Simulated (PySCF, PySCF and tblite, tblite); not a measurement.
# C₅H₇ClO₂: a path driven as rotation about a bond, and NMR exchange, part 2 of 2

PySCF and tblite. Atoms count from 0. Earlier steps stand in the parts before.

## Step 7: Shieldings, saddle of leg 1: PBE0/pcSseg-1

The job: settings as JSON, then the geometry in Å.

```
{"job": {"kind": "nmr", "xc": "PBE0", "basis": "pcSseg-1", "pop": false}, "charge": 0, "multiplicity": 1}
C     -2.559156    -0.030611     0.617812
C     -1.306274     0.643450     0.130515
O     -1.281527     1.790211    -0.251784
C     -0.073279    -0.176161     0.173911
Cl    -0.096227    -1.605656     1.151033
C      1.070011     0.137310    -0.468005
C      2.328618    -0.664139    -0.329154
O      1.088197     1.158441    -1.364776
H     -2.472608    -0.235938     1.683269
H     -3.410151     0.622065     0.443923
H     -2.701975    -0.977768     0.102652
H      2.172492    -1.676276    -0.699841
H      2.620112    -0.738256     0.717380
H      3.126951    -0.200297    -0.902257
H      1.494817     1.953626    -1.004679
```

Standard output:

```text
coarse grid: 13568 points
cycle   1  E = -804.5104514130  dE =  1.296e+00  |g| = 9.758e-01  |ddm| = 3.649e+00
cycle   2  E = -803.9260845095  dE =  5.844e-01  |g| = 1.968e+00  |ddm| = 3.570e+00
cycle   3  E = -804.6828703552  dE = -7.568e-01  |g| = 2.634e-01  |ddm| = 2.901e+00
cycle   4  E = -804.6959661034  dE = -1.310e-02  |g| = 1.008e-01  |ddm| = 3.029e-01
cycle   5  E = -804.6976314831  dE = -1.665e-03  |g| = 3.161e-02  |ddm| = 9.847e-02
cycle   6  E = -804.6978372827  dE = -2.058e-04  |g| = 7.509e-03  |ddm| = 3.158e-02
cycle   7  E = -804.6978487311  dE = -1.145e-05  |g| = 3.183e-03  |ddm| = 9.083e-03
cycle   8  E = -804.6978508421  dE = -2.111e-06  |g| = 1.007e-03  |ddm| = 3.932e-03
final grid: 127808 points
cycle   9  E = -804.7651717578  dE = -1.879e-05  |g| = 1.443e-02  |ddm| = 3.025e-02
cycle  10  E = -804.7650677250  dE =  1.040e-04  |g| = 2.741e-02  |ddm| = 3.675e-02
cycle  11  E = -804.7652097553  dE = -1.420e-04  |g| = 2.961e-03  |ddm| = 2.700e-02
cycle  12  E = -804.7652113965  dE = -1.641e-06  |g| = 5.317e-04  |ddm| = 2.757e-03
cycle  13  E = -804.7652114412  dE = -4.472e-08  |g| = 1.553e-04  |ddm| = 5.758e-04
cycle  14  E = -804.7652114462  dE = -4.922e-09  |g| = 3.658e-05  |ddm| = 1.522e-04
cycle  15  E = -804.7652114464  dE = -2.353e-10  |g| = 1.713e-05  |ddm| = 4.585e-05
converged SCF energy = -804.7652114464

GIAO shielding tensors (ppm)
atom      isotropic    diamagn.    paramagn.     s11        s22        s33       span
  0 C      154.553     252.298     -97.744    139.546    140.875    183.238     43.692
  1 C       -9.515     243.098    -252.613   -101.381    -17.972     90.809    192.189
  2 O     -318.595     401.581    -720.176   -904.015   -393.327    341.558   1245.574
  3 C       52.834     263.959    -211.125    -45.928     95.764    108.666    154.594
  4 Cl     765.295    1149.668    -384.373    666.612    712.621    916.651    250.039
  5 C       15.634     248.394    -232.760    -76.580     26.091     97.392    173.973
  6 C      159.812     249.535     -89.723    140.362    155.402    183.671     43.309
  7 O      206.006     389.739    -183.733    128.196    193.850    295.972    167.776
  8 H       29.028      29.505      -0.476     24.448     30.209     32.429      7.980
  9 H       29.717      27.885       1.832     26.120     27.852     35.178      9.058
 10 H       29.262      29.774      -0.512     25.270     30.016     32.499      7.229
 11 H       29.064      28.976       0.088     24.720     28.677     33.796      9.076
 12 H       29.427      29.617      -0.190     25.072     29.257     33.953      8.881
 13 H       29.908      28.355       1.553     25.618     28.656     35.449      9.832
 14 H       29.072      32.321      -3.249     22.493     25.169     39.556     17.063
```

Wall time 28 s (1 thread of Arm Neoverse V2, shared host); peak memory 0.83 GiB.

This run: HOMO -7.17 eV, LUMO -1.50 eV; dipole 2.38 D.

Orbitals, density, ELF and potential are computed afterwards from the orbital file.

Frontier orbitals at PBE0/pcSseg-1, with the share of their density that lies nearest to each atom:

```
orbital  energy (eV)                                   lies on
   HOMO        -7.17                   O2 57 %; C3 9 %; C0 7 %
   LUMO        -1.50  C1, C5 about 25 % each; O2 19 %; C3 12 %
```

ELF in a plane through or near 10 of the atoms.

Ten even steps from '0' (0.00) to '9' (1.00):
```
0000000000000000000000000000
0000000000000000000000000000
0000000000000100000000000000
0000000000023443310000000000
0000000000058878851000000000
0000000000069635971000000000
0000000342028424840121000000
0000001575103777401563000000
0000034414412575103674100000
0000799837848287657317740000
0000899968447639449569992000
0000499502554214324369992000
0000032003674005785008970000
0000000037876128558401300000
0000000048984028888720000000
0000000027751015776410000000
0000000000100000111000000000
0000000000000000000000000000
0000000000000000000000000000
0000000000000000000000000000
```
The map spans 12.1 Å across and 9.5 Å up, centred on the molecule. Atoms in the plane (x, y in Å): C0 (2.6, 0.2), C1 (1.3, -0.6), O2 (1.3, -1.8), C3 (0.1, 0.2), Cl4 (0.2, 1.9), C5 (-1.1, -0.3), C6 (-2.4, 0.5), H9 (3.5, -0.5), H13 (-3.3, -0.1), H14 (-1.5, -2.1).

log10 of the density (e/Å³) in the same plane.

Ten even steps from '0' (-4.0) to '9' (1.3):
```
0000000000000000000000000000
0000000000001221100000000000
0000000000123343321000000000
0000000112344555443100000000
0000012233456777654321100000
0000123444457898754332210000
0001234565557898755554321000
0001345677656777655665432000
0012356787666777656776532100
0012457787777897777997643100
0012457777898777887777653200
0002345556777667887667653100
0001234456777557887655542100
0000122457887567997644321000
0000001356776557887542110000
0000000345665445665431000000
0000000123333233443310000000
0000000001111011221100000000
0000000000000000000000000000
0000000000000000000000000000
```
The map spans 12.1 Å across and 9.5 Å up, centred on the molecule. Atoms in the plane (x, y in Å): C0 (2.6, 0.2), C1 (1.3, -0.6), O2 (1.3, -1.8), C3 (0.1, 0.2), Cl4 (0.2, 1.9), C5 (-1.1, -0.3), C6 (-2.4, 0.5), H9 (3.5, -0.5), H13 (-3.3, -0.1), H14 (-1.5, -2.1).

On the surface of density 0.002 e/bohr³ the electrostatic potential runs from -1.70 V near O2 to 2.40 V near H14.

## Step 8: Shieldings, end: PBE0/pcSseg-1

The job: settings as JSON, then the geometry in Å.

```
{"job": {"kind": "nmr", "xc": "PBE0", "basis": "pcSseg-1", "pop": false}, "charge": 0, "multiplicity": 1}
C     -2.586670    -0.052146     0.684159
C     -1.385032     0.599967     0.047758
O     -1.439156     1.684300    -0.487274
C     -0.131070    -0.163722     0.113152
Cl    -0.153075    -1.709536     0.903339
C      1.052086     0.251628    -0.401945
C      2.293630    -0.579707    -0.302675
O      1.125033     1.436789    -1.017367
H     -2.398273    -0.229948     1.740897
H     -3.448292     0.599759     0.570287
H     -2.786440    -1.010431     0.209248
H      2.127469    -1.559472    -0.748254
H      2.556027    -0.739659     0.742533
H      3.130384    -0.098951    -0.807135
H      2.020502     1.609142    -1.337632
```

Standard output:

```text
coarse grid: 13568 points
cycle   1  E = -804.5132578888  dE =  1.326e+00  |g| = 9.743e-01  |ddm| = 3.679e+00
cycle   2  E = -803.8438030231  dE =  6.695e-01  |g| = 2.050e+00  |ddm| = 4.037e+00
cycle   3  E = -804.6885123767  dE = -8.447e-01  |g| = 2.679e-01  |ddm| = 3.324e+00
cycle   4  E = -804.7020614678  dE = -1.355e-02  |g| = 1.115e-01  |ddm| = 3.374e-01
cycle   5  E = -804.7041591128  dE = -2.098e-03  |g| = 3.620e-02  |ddm| = 1.044e-01
cycle   6  E = -804.7044341985  dE = -2.751e-04  |g| = 8.038e-03  |ddm| = 3.347e-02
cycle   7  E = -804.7044473062  dE = -1.311e-05  |g| = 2.892e-03  |ddm| = 9.096e-03
cycle   8  E = -804.7044489335  dE = -1.627e-06  |g| = 1.182e-03  |ddm| = 4.399e-03
final grid: 127808 points
cycle   9  E = -804.7708788116  dE = -1.754e-05  |g| = 1.445e-02  |ddm| = 3.093e-02
cycle  10  E = -804.7707687561  dE =  1.101e-04  |g| = 2.786e-02  |ddm| = 3.750e-02
cycle  11  E = -804.7709172127  dE = -1.485e-04  |g| = 2.754e-03  |ddm| = 2.800e-02
cycle  12  E = -804.7709186440  dE = -1.431e-06  |g| = 5.790e-04  |ddm| = 2.724e-03
cycle  13  E = -804.7709186967  dE = -5.270e-08  |g| = 1.664e-04  |ddm| = 5.951e-04
cycle  14  E = -804.7709187019  dE = -5.261e-09  |g| = 3.737e-05  |ddm| = 1.625e-04
cycle  15  E = -804.7709187022  dE = -2.335e-10  |g| = 1.657e-05  |ddm| = 4.596e-05
converged SCF energy = -804.7709187022

GIAO shielding tensors (ppm)
atom      isotropic    diamagn.    paramagn.     s11        s22        s33       span
  0 C      154.239     252.239     -98.000    138.474    141.384    182.859     44.384
  1 C       -6.331     242.011    -248.342    -95.279    -15.327     91.613    186.892
  2 O     -304.678     401.218    -705.896   -888.034   -371.641    345.642   1233.676
  3 C       68.381     262.620    -194.239    -17.193    108.308    114.029    131.222
  4 Cl     781.550    1149.646    -368.096    694.560    717.992    932.097    237.537
  5 C       20.757     249.837    -229.080    -61.059     17.393    105.936    166.995
  6 C      157.873     250.339     -92.465    131.833    158.350    183.438     51.605
  7 O      152.800     388.776    -235.976     51.258    194.317    212.824    161.566
  8 H       29.210      29.685      -0.475     24.883     30.138     32.609      7.726
  9 H       29.812      27.836       1.976     26.213     27.922     35.302      9.089
 10 H       29.202      29.696      -0.495     24.870     30.161     32.575      7.705
 11 H       28.928      29.594      -0.666     24.251     29.124     33.409      9.157
 12 H       28.965      29.463      -0.499     24.492     28.728     33.674      9.181
 13 H       30.552      29.257       1.295     26.248     29.152     36.255     10.007
 14 H       26.829      31.729      -4.900     20.532     25.536     34.418     13.885
```

Run time: 22 s. Hardware: 1 thread of Arm Neoverse V2, shared host; peak memory 0.83 GiB.

Key values: HOMO -6.72 eV, LUMO -1.12 eV; dipole 4.03 D.

## Step 9: Kinetics and line shapes

The job: settings as JSON, then the geometry in Å.

```
{"job": {"smiles": "CC(=O)C(Cl)=C(C)O", "charge": 0, "mult": 1, "motion": "rotation", "what": "enol ether", "atoms": [5, 7], "drives": [{"terms": [["t", [3, 5, 7, 14], 0.5], ["t", [6, 5, 7, 14], 0.5]], "by": 180, "n": 12}], "study": "path", "level": {"kind": "nmr", "xc": "PBE0", "basis": "pcSseg-1"}, "fields": [80, 270, 600], "first": 5, "seed": 370, "kind": "path"}, "charge": 0, "multiplicity": 1}
C     -2.485236     0.079905     0.636872
C     -1.215858     0.594442     0.027757
O     -1.163954     1.685419    -0.543176
C     -0.034798    -0.232901     0.127397
Cl    -0.141543    -1.764404     0.940860
C      1.168350     0.148390    -0.398894
C      2.396174    -0.694670    -0.307671
O      1.315052     1.299158    -1.027319
H     -2.343266    -0.079952     1.704008
H     -3.283898     0.798140     0.474249
H     -2.748836    -0.876254     0.189081
H      2.226959    -1.656376    -0.788728
H      2.645136    -0.884793     0.734798
H      3.219429    -0.180334    -0.794335
H      0.433181     1.772676    -1.027139
```

Standard output:

```text
stationary points (kcal/mol above the start)
  n  kind          group   xTB      DFT    lowest mode
  0  minimum      Cs       0.00     0.00      84.9
  1  saddle       C1      16.66    21.52    -507.7
  2  minimum      Cs      12.26    17.96      54.4

GFN2-xTB energies: T/K, barrier G, reaction G (kcal/mol), k forward, k back (1/s)
 150.00    15.70    12.11   8.22e-11   3.59e+07
 200.00    15.66    12.05   6.48e-05    9.6e+08
 250.00    15.62    11.99      0.233    7.1e+09
 298.15    15.58    11.93       47.3   2.62e+10
 350.00    15.55    11.86   2.86e+03   7.23e+10
 400.00    15.52    11.78   5.49e+04   1.51e+11
 500.00    15.50    11.64   3.49e+06   4.26e+11

PBE0/pcSseg-1 + D3(BJ) energies: T/K, barrier G, reaction G (kcal/mol), k forward, k back (1/s)
 150.00    20.56    17.81   6.86e-18    6.1e+08
 200.00    20.52    17.76   3.18e-10   8.04e+09
 250.00    20.47    17.70   1.32e-05   3.89e+10
 298.15    20.44    17.63      0.013   1.09e+11
 350.00    20.41    17.56       2.64   2.43e+11
 400.00    20.38    17.49        122   4.36e+11
 500.00    20.36    17.34   2.63e+04   9.96e+11
```

Barriers by level (kcal/mol; entropies in cal/(mol K)). Zero-point and thermal terms come from xTB in every row. ΔG‡ leaves symmetry out; the rate counts equivalent paths (a factor of 2); effective ΔG‡, where given, is the barrier that would give that rate by Eyring's equation alone:

```csv
level,ΔE‡,with zero-point,ΔH‡,ΔS‡,ΔG‡ (298 K),ΔE of reaction,k at 298 K (1/s),effective ΔG‡
GFN2-xTB,16.66,15.84,16.01,1.4,15.58,12.26,47,15.17
PBE0/pcSseg-1 + D3(BJ),21.52,20.69,20.87,1.4,20.44,17.96,0.013,20.03
```

Sites that the driver pairs across this motion, and where their lines would merge (no couplings; faster rotations or exchange between molecules can average them sooner):

```
nucleus        sites: shielding (ppm)  proton frequency (MHz)  spread (Hz)  coalescence (K)  lines at 298 K
    17O  O2: -162.5; O2 (end): -304.7                     600        11572        not given               –
     1H  H14: 17.81; H14 (end): 26.83                     600         5412        not given               –
    13C       C5: 3.8; C5 (end): 20.8                     600         2557        not given               –
    13C     C1: -17.0; C1 (end): -6.3                     600         1612        not given               –
    17O    O7: 142.8; O7 (end): 152.8                     600          815        not given               –
    13C    C6: 162.6; C6 (end): 157.9                     600          707        not given               –
    13C    C0: 156.2; C0 (end): 154.2                     600          300        not given               –
    13C      C3: 69.9; C3 (end): 68.4                     600          230        not given               –
```

A dash: the driver gave no coalescence for this row (it judged the minor form too scarce).

Rows that set an atom against itself at the end compare its shielding in the two forms.

Lines of quadrupolar nuclei are broad, so their coalescence could hardly be seen.

## Step 10: Outcome

What follows sums up all 2 parts.

```
                        quantity                               value
barrier (PBE0/pcSseg-1 + D3(BJ))  ΔE‡ 21.5, ΔG‡(298 K) 20.4 kcal/mol
              barrier (GFN2-xTB)                   ΔE‡ 16.7 kcal/mol
                   rate at 298 K                           0.013 s⁻¹
                 end of the path        18.0 kcal/mol from the start
```

**Reading.** DFT puts the top 21.5 kcal/mol above the start (xTB: 16.7); the rate from the DFT barrier is 0.013 s⁻¹ at 298 K. An error of 1.4 kcal/mol changes that rate tenfold.
